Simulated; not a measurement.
**Ac²⁺ in [Xe] 4f14 5d10 6s1.5 6p6 7s1 6d0.5: an all-electron calculation**

What are the levels of the actinium ion Ac2+, how large are its shells, and how does its energy divide?

The numbers are computed with a radial shooting solver on a logarithmic mesh, Libxc functionals (Dirac Kohn-Sham, B86b exchange with PBE correlation, spin-unpolarised, spherical densities, point nucleus; open shells fill j = l - 1/2 first), except any that are marked as measured or tabulated.

**1. Starting point**

| Quantity | Value |
| --- | --- |
| element | actinium (Z = 89) |
| charge | +2 |
| electrons | 87 |
| configuration | [Xe] 4f14 5d10 6s1.5 6p6 7s1 6d0.5 |

In the logs a row gives level, spin channel, occupation and eigenvalue; Etot, Ekin, Encl (electron-nucleus), Eh (Hartree) and Exc are energies, all in hartree; err is the last residual, it the number of iterations.

**2. The run**

Settings of this run:

```text
Z 89
configuration [Xe] 4f14 5d10 6s1.5 6p6 7s1 6d0.5
relativity Dirac
functional b86_mgc,pbe
spin unpolarised
j_filling energy
nucleus point
c 137.035999084
```

Output:

```text
1s1/2   1   2.0000       -3929.08189318
2s1/2   1   2.0000        -725.02094379
2p1/2   1   2.0000        -698.20312149
2p3/2   1   4.0000        -578.69700116
3s1/2   1   2.0000        -181.20675556
3p1/2   1   2.0000        -169.06927135
3p3/2   1   4.0000        -141.77926529
3d3/2   1   4.0000        -122.39744002
3d5/2   1   6.0000        -116.77129251
4s1/2   1   2.0000         -45.47249216
4p1/2   1   2.0000         -40.06821585
4p3/2   1   4.0000         -33.07829309
4d3/2   1   4.0000         -24.42341978
4d5/2   1   6.0000         -23.12841081
4f5/2   1   6.0000         -11.78934771
4f7/2   1   8.0000         -11.46318340
5s1/2   1   2.0000         -10.21597118
5p1/2   1   2.0000          -8.18493481
5p3/2   1   4.0000          -6.61685958
5d3/2   1   4.0000          -3.66144071
5d5/2   1   6.0000          -3.43386123
6s1/2   1   1.5000          -2.05162616
6p1/2   1   2.0000          -1.47853949
6p3/2   1   4.0000          -1.21809106
7s1/2   1   1.0000          -0.55407928
6d3/2   1   0.5000          -0.56371810
6d5/2   1   0.0000          -0.54106089
Etot -25786.381953948727
Ekin 31104.291693145766
Encl -66074.253100462
Eh 9635.29826447924
Exc -451.71881111173445
err 5.405953287139077e-09
it 15
```

**3. Radial structure**

Radial moments (bohr):

| level | occupation | energy (eV) | <r> | outermost maximum (interpolated) | 90 % within | nodes |
| --- | --- | --- | --- | --- | --- | --- |
| 1s1/2 | 2 | -106916 | 0.01431 | 0.00860 | 0.0264 | 0 |
| 2s1/2 | 2 | -19728.8 | 0.05940 | 0.0510 | 0.0938 | 1 |
| 2p1/2 | 2 | -18999.1 | 0.04832 | 0.0367 | 0.0815 | 0 |
| 2p3/2 | 4 | -15747.1 | 0.05815 | 0.0453 | 0.0945 | 0 |
| 3s1/2 | 2 | -4930.9 | 0.1545 | 0.144 | 0.228 | 2 |
| 3p1/2 | 2 | -4600.6 | 0.1455 | 0.133 | 0.220 | 1 |
| 3p3/2 | 4 | -3858.0 | 0.1632 | 0.150 | 0.244 | 1 |
| 3d3/2 | 4 | -3330.6 | 0.1410 | 0.116 | 0.219 | 0 |
| 3d5/2 | 6 | -3177.5 | 0.1463 | 0.121 | 0.226 | 0 |
| 4s1/2 | 2 | -1237.4 | 0.3374 | 0.321 | 0.483 | 3 |
| 4p1/2 | 2 | -1090.3 | 0.3365 | 0.317 | 0.488 | 2 |
| 4p3/2 | 4 | -900.11 | 0.3723 | 0.351 | 0.538 | 2 |
| 4d3/2 | 4 | -664.60 | 0.3710 | 0.339 | 0.550 | 1 |
| 4d5/2 | 6 | -629.36 | 0.3819 | 0.349 | 0.566 | 1 |
| 4f5/2 | 6 | -320.80 | 0.3761 | 0.300 | 0.586 | 0 |
| 4f7/2 | 8 | -311.93 | 0.3816 | 0.304 | 0.595 | 0 |
| 5s1/2 | 2 | -277.99 | 0.7146 | 0.675 | 1.01 | 4 |
| 5p1/2 | 2 | -222.72 | 0.7477 | 0.698 | 1.07 | 3 |
| 5p3/2 | 4 | -180.05 | 0.8275 | 0.770 | 1.18 | 3 |
| 5d3/2 | 4 | -99.633 | 0.9431 | 0.843 | 1.38 | 2 |
| 5d5/2 | 6 | -93.440 | 0.9723 | 0.868 | 1.42 | 2 |
| 6s1/2 | 1.5 | -55.828 | 1.587 | 1.46 | 2.25 | 5 |
| 6p1/2 | 2 | -40.233 | 1.775 | 1.60 | 2.54 | 4 |
| 6p3/2 | 4 | -33.146 | 1.988 | 1.79 | 2.85 | 4 |
| 6d3/2 | 0.5 | -15.340 | 2.785 | 2.37 | 4.12 | 3 |
| 7s1/2 | 1 | -15.077 | 3.643 | 3.36 | 5.15 | 6 |
| 6d5/2 | 0 | -14.723 | 2.878 | 2.45 | 4.25 | 3 |

Radial density 4πr²ρ:

| r (bohr) | 4πr²ρ (e/bohr) |
| --- | --- |
| 0.000566 | 8.868 |
| 0.000907 | 17.09 |
| 0.00145 | 31.73 |
| 0.00233 | 55.54 |
| 0.00374 | 88.51 |
| 0.00599 | 121.8 |
| 0.00960 | 135.7 |
| 0.0154 | 123.1 |
| 0.0247 | 128.1 |
| 0.0396 | 168.2 |
| 0.0634 | 147.6 |
| 0.102 | 153.5 |
| 0.163 | 133.4 |
| 0.261 | 108.0 |
| 0.419 | 80.57 |
| 0.672 | 35.85 |
| 1.08 | 17.31 |
| 1.73 | 6.945 |
| 2.77 | 1.859 |
| 4.44 | 0.3155 |

Radial Coulomb (F) and exchange (G) integrals, eV:

| integral | shells | value |
| --- | --- | --- |
| F0 | 7s1/2, 7s1/2 | 6.714 |
| F0 | 7s1/2, 6d3/2 | 7.440 |
| G2 | 7s1/2, 6d3/2 | 2.637 |
| F0 | 7s1/2, 6p3/2 | 8.024 |
| G1 | 7s1/2, 6p3/2 | 1.018 |
| F0 | 7s1/2, 6p1/2 | 8.163 |
| G1 | 7s1/2, 6p1/2 | 0.678 |
| F0 | 7s1/2, 6d5/2 | 7.365 |
| G2 | 7s1/2, 6d5/2 | 2.794 |
| F0 | 6d3/2, 6d3/2 | 8.811 |

X-ray form factor f at sin θ/λ (1/Å): 0.05: 85.77, 0.15: 78.55, 0.25: 70.21, 0.4: 59.54, 0.6: 48.57, 1: 33.90, 1.5: 23.02.

**4. Summary of results**

```
                        quantity                   value
                    total energy     -25786.3820 hartree
exchange-correlation share of it                  1.75 %
                            −T/E                  1.2062
          highest occupied level       7s1/2, -15.077 eV
    most extended occupied level  7s1/2, <r> = 3.64 bohr
 radius at density 0.001 e/bohr³               4.60 bohr
    maxima of the radial density                       4
```

The radial density shows 4 maxima for 7 occupied principal shells; where shells overlap, one shows as a shoulder or not at all. −T/E is 1.206: with relativity the kinetic term as defined here no longer equals −E. This is not the tabulated ground configuration, so its levels and sizes aren't those of the ground state, and no measured value stands beside it.

Timing: the run behind this took 0.22 s (wall time) on one thread (processor not recorded).
